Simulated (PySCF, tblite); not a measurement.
# C₅H₁₃OP: changes of charge, part 2 of 3

tblite 0.8.0 and PySCF 2.14.0. Atoms count from 0. Earlier steps stand in the parts before.

## Step 7: Relaxing the molecule with GFN2-xTB

This step treats C₅H₁₃OP+ (doublet), labelled `CCC[P+](C)CO` (the label fixes atoms and charge, not where charge and spin sit).

Job settings and geometry (Å):

```
{"job": {"kind": "relax", "xc": "GFN2-xTB", "basis": "xTB"}, "charge": 1, "multiplicity": 2}
C     -2.712500    -0.209300     0.223400
C     -1.669100    -0.871900    -0.637100
C     -0.440100     0.003100    -0.924400
P      0.510000     0.534700     0.554900
C      1.367000    -1.063000     1.013000
C      1.925100     1.371800    -0.288800
O      2.916300     1.778100     0.628800
H     -2.314100     0.143000     1.201500
H     -3.122200     0.679000    -0.284600
H     -3.579900    -0.885400     0.435200
H     -2.106800    -1.224500    -1.573200
H     -1.318800    -1.805200    -0.108600
H     -0.811700     0.941500    -1.401400
H      0.225700    -0.498100    -1.647900
H      2.255500    -0.775800     1.588000
H      0.724200    -1.700300     1.644300
H      1.689800    -1.613300     0.110100
H      2.419700     0.677700    -0.998500
H      1.525200     2.226300    -0.860400
H      2.494400     2.327600     1.311600
```

Log:

```text
step      E/eV     max force
  0    -637.47509    2.270
  1    -637.67192    1.436
  2    -637.74979    0.663
  3    -637.78071    0.440
  4    -637.80476    0.365
  5    -637.82143    0.329
  6    -637.84110    0.415
  7    -637.86098    0.478
  8    -637.88420    0.417
  9    -637.90504    0.295
 10    -637.92111    0.265
 11    -637.93190    0.299
 12    -637.93995    0.268
 13    -637.94769    0.192
 14    -637.95405    0.193
 15    -637.95733    0.324
 16    -637.96090    0.179
 17    -637.96283    0.088
 18    -637.96444    0.062
 19    -637.96523    0.085
 20    -637.96627    0.097
 21    -637.96714    0.075
 22    -637.96812    0.078
 23    -637.96908    0.076
 24    -637.97011    0.082
 25    -637.97120    0.087
 26    -637.97244    0.107
 27    -637.97402    0.120
 28    -637.97628    0.131
 29    -637.97943    0.152
 30    -637.98330    0.165
 31    -637.98720    0.154
 32    -637.99019    0.111
 33    -637.99221    0.098
 34    -637.99391    0.081
 35    -637.99512    0.067
 36    -637.99582    0.051
 37    -637.99630    0.047
 38    -637.99670    0.047
 39    -637.99712    0.054
 40    -637.99762    0.064
 41    -637.99817    0.058
 42    -637.99871    0.048
 43    -637.99923    0.052
 44    -637.99979    0.061
 45    -638.00040    0.071
 46    -638.00107    0.063
 47    -638.00171    0.062
 48    -638.00228    0.048
 49    -638.00282    0.046
 50    -638.00323    0.040
 51    -638.00346    0.026
 52    -638.00359    0.024
 53    -638.00370    0.023
 54    -638.00383    0.027
 55    -638.00392    0.021
 56    -638.00399    0.017
 57    -638.00406    0.020
 58    -638.00414    0.023
 59    -638.00424    0.023
 60    -638.00435    0.025
 61    -638.00447    0.030
 62    -638.00461    0.033
 63    -638.00479    0.032
 64    -638.00500    0.028
 65    -638.00520    0.024
 66    -638.00538    0.030
 67    -638.00554    0.032
 68    -638.00568    0.028
 69    -638.00580    0.018
 70    -638.00589    0.017
 71    -638.00597    0.024
 72    -638.00603    0.021
 73    -638.00610    0.018
 74    -638.00618    0.020
 75    -638.00625    0.019
 76    -638.00635    0.027
 77    -638.00645    0.026
 78    -638.00656    0.033
 79    -638.00668    0.035
 80    -638.00680    0.026
 81    -638.00690    0.027
 82    -638.00698    0.026
 83    -638.00706    0.020
 84    -638.00715    0.024
 85    -638.00727    0.024
 86    -638.00741    0.025
 87    -638.00757    0.029
 88    -638.00773    0.029
 89    -638.00790    0.030
 90    -638.00805    0.029
 91    -638.00807    0.043
 92    -638.00825    0.026
 93    -638.00833    0.020
 94    -638.00845    0.011
 95    -638.00846    0.010
```

Hardware: 1 thread of Intel Xeon at 2.70GHz, shared host.

Relaxation path: (not every step is listed)

| step | energy from step 0 (eV) | largest force (eV/Å) |
| --- | --- | --- |
| 0 | 0.0000 | 2.2697 |
| 1 | -0.1968 | 1.4364 |
| 2 | -0.2747 | 0.6626 |
| 3 | -0.3056 | 0.4403 |
| 4 | -0.3297 | 0.3651 |
| 5 | -0.3463 | 0.3285 |
| 6 | -0.3660 | 0.4145 |
| 7 | -0.3859 | 0.4779 |
| 8 | -0.4091 | 0.4167 |
| 16 | -0.4858 | 0.1789 |
| 24 | -0.4950 | 0.0818 |
| 32 | -0.5151 | 0.1108 |
| 40 | -0.5225 | 0.0640 |
| 48 | -0.5272 | 0.0483 |
| 56 | -0.5289 | 0.0167 |
| 64 | -0.5299 | 0.0285 |
| 72 | -0.5309 | 0.0211 |
| 80 | -0.5317 | 0.0261 |
| 88 | -0.5326 | 0.0288 |
| 90 | -0.5330 | 0.0290 |
| 91 | -0.5330 | 0.0432 |
| 92 | -0.5332 | 0.0265 |
| 93 | -0.5332 | 0.0203 |
| 94 | -0.5334 | 0.0114 |
| 95 | -0.5334 | 0.0099 |

Distances of close pairs at the start and the end, largest changes first:

| bond | before (Å) | after (Å) | change (Å) |
| --- | --- | --- | --- |
| P3–C4 | 1.870 | 1.818 | -0.052 |
| P3–C5 | 1.848 | 1.899 | +0.051 |
| C1–H11 | 1.128 | 1.092 | -0.037 |
| C0–H9 | 1.120 | 1.086 | -0.034 |
| C5–O6 | 1.411 | 1.377 | -0.033 |
| C2–H12 | 1.116 | 1.093 | -0.023 |
| C0–H7 | 1.113 | 1.096 | -0.017 |
| C0–H8 | 1.102 | 1.087 | -0.015 |

The end geometry stands in the next job.

## Step 8: Vibrational analysis with GFN2-xTB

Job settings and geometry (Å):

```
{"job": {"kind": "ir", "xc": "GFN2-xTB", "basis": "xTB"}, "charge": 1, "multiplicity": 2}
C     -2.612404    -0.250882     0.256680
C     -1.683219    -0.981733    -0.697633
C     -0.513088    -0.093721    -1.098460
P      0.444553     0.477726     0.378128
C      1.241579    -0.973082     1.129896
C      1.881763     1.548674    -0.248139
O      2.938722     1.415244     0.624394
H     -2.056731     0.046776     1.153708
H     -3.016179     0.648471    -0.201688
H     -3.441192    -0.884050     0.558723
H     -2.235638    -1.262761    -1.597118
H     -1.322421    -1.904838    -0.240284
H     -0.877577     0.790850    -1.626773
H      0.184075    -0.629361    -1.752306
H      1.962223    -0.650783     1.880957
H      0.498891    -1.617407     1.597735
H      1.770128    -1.531375     0.353764
H      2.160076     1.097977    -1.212886
H      1.554782     2.578046    -0.416676
H      3.099368     2.212226     1.143783
```

Log:

```text
mode    cm-1     km/mol
  1      44.2      1.05
  2      49.6      6.85
  3      97.6      0.18
  4     132.4      0.97
  5     134.5      3.16
  6     185.7     10.56
  7     216.4     13.28
  8     228.4      0.13
  9     261.0    138.37
 10     292.7     28.10
 11     337.2      4.40
 12     431.0      1.85
 13     621.5     16.94
 14     666.1      3.18
 15     750.4     18.52
 16     769.1     20.35
 17     782.7     55.36
 18     837.9      3.49
 19     877.4     75.01
 20     889.1     29.63
 21     933.8      5.25
 22    1001.2      6.34
 23    1037.9     29.08
 24    1097.2    264.16
 25    1104.0      4.92
 26    1105.7     39.78
 27    1159.1     12.87
 28    1192.5     35.69
 29    1208.5      2.01
 30    1231.4      2.40
 31    1264.1     78.75
 32    1296.2     22.13
 33    1319.8      1.20
 34    1367.4      7.31
 35    1385.4      7.19
 36    1389.6      8.62
 37    1396.8     19.11
 38    1406.7      9.94
 39    1443.5     18.99
 40    1467.8     14.34
 41    1479.4     10.72
 42    2855.8      8.68
 43    2918.8     13.78
 44    2920.7    113.70
 45    2946.5      7.46
 46    2962.7      9.22
 47    2965.5      4.04
 48    2979.0      5.96
 49    2993.9     12.74
 50    3014.2     13.98
 51    3017.7      2.84
 52    3048.0     11.80
 53    3068.1      0.73
 54    3516.9    156.68
ZPE 443.219  H(298)-E 474.227  G(298)-E 348.710 kJ/mol  S 420.99 J/(mol K)
```

Hardware: 1 thread of Intel Xeon at 2.70GHz, shared host.

Which atoms move in the most intense modes:

| cm⁻¹ | km/mol | atoms |
| --- | --- | --- |
| 261 | 138.4 | H19 55 % |
| 783 | 55.4 | C4 27 %, P3 23 %, H15 11 % |
| 877 | 75.0 | H16 22 %, H15 17 %, C4 11 % |
| 1097 | 264.2 | O6 34 %, C5 33 %, H18 14 % |
| 1106 | 39.8 | C1 21 %, C0 13 %, H17 12 % |
| 1264 | 78.8 | H19 50 %, H18 17 %, H17 13 %, O6 10 % |
| 2921 | 113.7 | H7 90 % |
| 3517 | 156.7 | H19 94 % |

## Step 9: Relaxing the molecule at PBE0-D3(BJ)/def2-SVP

This step treats C₅H₁₃OP+ (doublet), labelled `CCC[P+](C)CO` (the label fixes atoms and charge, not where charge and spin sit).

The job, as its differences from that of step 8:

```diff
@@ -1,2 +1,2 @@
-{"job": {"kind": "ir", "xc": "GFN2-xTB", "basis": "xTB"}, "charge": 1, "multiplicity": 2}
+{"job": {"xc": "PBE0", "basis": "def2-SVP", "d3": "d3bj", "grid": 1, "kind": "geom"}, "charge": 1, "multiplicity": 2}
 C     -2.612404    -0.250882     0.256680
```

Log:

```text
step   0  E = -613.90091290  max force = 0.024539
step   1  E = -613.90606655  max force = 0.006066
step   2  E = -613.90636110  max force = 0.002628
step   3  E = -613.90646057  max force = 0.001173
step   4  E = -613.90650453  max force = 0.001279
step   5  E = -613.90653313  max force = 0.001154
step   6  E = -613.90654006  max force = 0.000852
step   7  E = -613.90654432  max force = 0.000591
step   8  E = -613.90654763  max force = 0.000455
step   9  E = -613.90654927  max force = 0.000602
step  10  E = -613.90655187  max force = 0.000356
optimisation converged
```

Run time: 7.2 min. Hardware: 1 thread of Intel Xeon at 2.70GHz, shared host; peak memory 0.73 GiB.

Along the way:

| step | energy from step 0 (eV) | largest force component (eV/Å) |
| --- | --- | --- |
| 0 | 0.0000 | 1.2618 |
| 1 | -0.1402 | 0.3119 |
| 2 | -0.1483 | 0.1351 |
| 3 | -0.1510 | 0.0603 |
| 4 | -0.1522 | 0.0658 |
| 5 | -0.1529 | 0.0593 |
| 6 | -0.1531 | 0.0438 |
| 7 | -0.1532 | 0.0304 |
| 8 | -0.1533 | 0.0234 |
| 9 | -0.1534 | 0.0310 |
| 10 | -0.1534 | 0.0183 |

Close pairs (by a distance rule), those that changed most:

| bond | before (Å) | after (Å) | change (Å) |
| --- | --- | --- | --- |
| C2–P3 | 1.850 | 1.814 | -0.036 |
| P3–C5 | 1.899 | 1.863 | -0.036 |
| P3–C4 | 1.818 | 1.795 | -0.023 |
| C0–H8 | 1.087 | 1.101 | +0.014 |
| C0–H9 | 1.086 | 1.099 | +0.013 |
| C4–H16 | 1.092 | 1.104 | +0.012 |
| C2–H13 | 1.096 | 1.107 | +0.012 |
| C1–H11 | 1.092 | 1.103 | +0.011 |

The final coordinates are the input of the step that follows.

| at the end point | value |
| --- | --- |
| point group (found at 0.08 Å tolerance) | C1 |
| rotational constants (GHz, main isotopes) | 4.373, 1.057, 0.974 |
| ⟨S²⟩ | 0.753 |

## Step 10: Single point (C₅H₁₃OP): B3LYP-D3(BJ)/ma-def2-SVP

Geometry: PBE0-D3(BJ)/def2-SVP, that of another charge or spin state.

Job settings and geometry (Å):

```
{"job": {"kind": "sp", "xc": "B3LYP", "basis": "ma-def2-SVP", "d3": "d3bj", "grid": 2}, "charge": 0, "multiplicity": 1}
C     -2.607406    -0.328854     0.311509
C     -1.672037    -0.993162    -0.684486
C     -0.520694    -0.091822    -1.130889
P      0.549298     0.440054     0.234495
C      1.210386    -0.920959     1.199901
C      1.964066     1.512890    -0.329682
O      2.943411     1.562852     0.630562
H     -2.088738    -0.060176     1.250098
H     -3.047815     0.592865    -0.098676
H     -3.433698    -0.999800     0.583868
H     -2.225010    -1.279949    -1.592904
H     -1.268735    -1.934247    -0.275550
H     -0.890693     0.825296    -1.620886
H      0.145630    -0.600808    -1.854213
H      1.959092    -0.514916     1.895542
H      0.410971    -1.432177     1.754873
H      1.701436    -1.640802     0.521338
H      2.342152     0.991982    -1.233380
H      1.562392     2.486701    -0.658612
H      2.941779     2.415703     1.081386
```

Log:

```text
coarse grid: 16200 points
cycle   1  E = -614.4474138562  dE =  5.415e-01  |g| = 6.866e-01  |ddm| = 4.843e+00
cycle   2  E = -614.3320164561  dE =  1.154e-01  |g| = 1.029e+00  |ddm| = 2.397e+00
cycle   3  E = -614.5538739722  dE = -2.219e-01  |g| = 1.002e-01  |ddm| = 1.531e+00
cycle   4  E = -614.5556647159  dE = -1.791e-03  |g| = 4.270e-02  |ddm| = 1.781e-01
cycle   5  E = -614.5560955489  dE = -4.308e-04  |g| = 8.662e-03  |ddm| = 7.413e-02
cycle   6  E = -614.5561124649  dE = -1.692e-05  |g| = 3.758e-03  |ddm| = 2.491e-02
cycle   7  E = -614.5561162014  dE = -3.736e-06  |g| = 4.574e-04  |ddm| = 5.941e-03
final grid: 149016 points
cycle   8  E = -614.6502658779  dE = -4.406e-05  |g| = 5.602e-03  |ddm| = 8.136e-02
cycle   9  E = -614.6502617099  dE =  4.168e-06  |g| = 6.925e-03  |ddm| = 1.588e-02
cycle  10  E = -614.6502742271  dE = -1.252e-05  |g| = 3.064e-04  |ddm| = 8.802e-03
cycle  11  E = -614.6502742394  dE = -1.226e-08  |g| = 2.235e-04  |ddm| = 8.528e-04
cycle  12  E = -614.6502742500  dE = -1.062e-08  |g| = 3.718e-05  |ddm| = 3.560e-04
cycle  13  E = -614.6502742503  dE = -2.957e-10  |g| = 1.287e-05  |ddm| = 1.115e-04
converged SCF energy = -614.6502742503
```

Run time: 34 s. Hardware: 1 thread of Intel Xeon at 2.70GHz, shared host; peak memory 0.73 GiB.

## Step 11: Single point (C₅H₁₃OP+ (doublet), CCC[P+](C)CO): B3LYP-D3(BJ)/ma-def2-SVP

Geometry: PBE0-D3(BJ)/def2-SVP.

The job, as its differences from that of step 10:

```diff
@@ -1,2 +1,2 @@
-{"job": {"kind": "sp", "xc": "B3LYP", "basis": "ma-def2-SVP", "d3": "d3bj", "grid": 2}, "charge": 0, "multiplicity": 1}
+{"job": {"kind": "sp", "xc": "B3LYP", "basis": "ma-def2-SVP", "d3": "d3bj", "grid": 2}, "charge": 1, "multiplicity": 2}
 C     -2.607406    -0.328854     0.311509
```

Log:

```text
final grid: 149016 points
cycle   1  E = -614.3435251759  dE =  7.746e-03  |g| = 2.928e-01  |ddm| = 1.297e+00
cycle   2  E = -614.3266413944  dE =  1.688e-02  |g| = 3.465e-01  |ddm| = 1.338e+00
cycle   3  E = -614.3978698171  dE = -7.123e-02  |g| = 4.998e-02  |ddm| = 7.059e-01
cycle   4  E = -614.3987993179  dE = -9.295e-04  |g| = 1.640e-02  |ddm| = 6.870e-02
cycle   5  E = -614.3989169902  dE = -1.177e-04  |g| = 2.573e-03  |ddm| = 2.751e-02
cycle   6  E = -614.3989216918  dE = -4.702e-06  |g| = 1.199e-03  |ddm| = 7.025e-03
cycle   7  E = -614.3989227816  dE = -1.090e-06  |g| = 4.569e-04  |ddm| = 2.670e-03
cycle   8  E = -614.3989229822  dE = -2.005e-07  |g| = 1.314e-04  |ddm| = 1.404e-03
cycle   9  E = -614.3989229993  dE = -1.709e-08  |g| = 6.652e-05  |ddm| = 3.947e-04
cycle  10  E = -614.3989230029  dE = -3.574e-09  |g| = 2.438e-05  |ddm| = 1.691e-04
converged SCF energy = -614.3989230029
```

Wall time 57 s (1 thread of Intel Xeon at 2.70GHz, shared host); peak memory 0.73 GiB.

## Step 12: Single point (C5H13OP): B3LYP-D3(BJ)/ma-def2-SVP in water

Geometry: PBE0-D3(BJ)/def2-SVP.

Job settings and geometry (Å):

```
{"job": {"kind": "sp", "xc": "B3LYP", "basis": "ma-def2-SVP", "d3": "d3bj", "grid": 2, "solvent": "water"}, "charge": 0, "multiplicity": 1}
C     -2.728751    -0.203146     0.228688
C     -1.658342    -0.880588    -0.614062
C     -0.457503     0.010701    -0.927579
P      0.512499     0.520043     0.575540
C      1.370250    -1.059117     1.001687
C      1.936117     1.373565    -0.280043
O      2.915884     1.772316     0.639784
H     -2.325587     0.133974     1.196427
H     -3.131221     0.685797    -0.283352
H     -3.570551    -0.882710     0.429903
H     -2.099906    -1.220565    -1.566286
H     -1.310386    -1.798522    -0.108505
H     -0.800569     0.939128    -1.417960
H      0.218269    -0.496201    -1.639073
H      2.262969    -0.792695     1.587452
H      0.730581    -1.702218     1.623280
H      1.688643    -1.619460     0.107066
H      2.423191     0.689165    -0.995049
H      1.527306     2.220393    -0.868809
H      2.485114     2.324782     1.302769
```

Log:

```text
final grid: 149016 points
cycle   1  E = -614.6933599911  dE = -9.606e-04  |g| = 2.521e-02  |ddm| = 4.534e-01
cycle   2  E = -614.6932228103  dE =  1.372e-04  |g| = 3.868e-02  |ddm| = 1.026e-01
cycle   3  E = -614.6935064403  dE = -2.836e-04  |g| = 2.565e-03  |ddm| = 3.713e-02
cycle   4  E = -614.6935080442  dE = -1.604e-06  |g| = 5.590e-04  |ddm| = 6.389e-03
cycle   5  E = -614.6935081178  dE = -7.367e-08  |g| = 3.747e-04  |ddm| = 3.230e-03
cycle   6  E = -614.6935081545  dE = -3.662e-08  |g| = 5.997e-05  |ddm| = 8.607e-04
cycle   7  E = -614.6935081554  dE = -9.295e-10  |g| = 1.788e-05  |ddm| = 1.499e-04
converged SCF energy = -614.6935081554
```

Run time: 28 s. Hardware: 1 thread of Intel Xeon at 2.70GHz, shared host; peak memory 0.96 GiB.

[end of part 2 of 3]
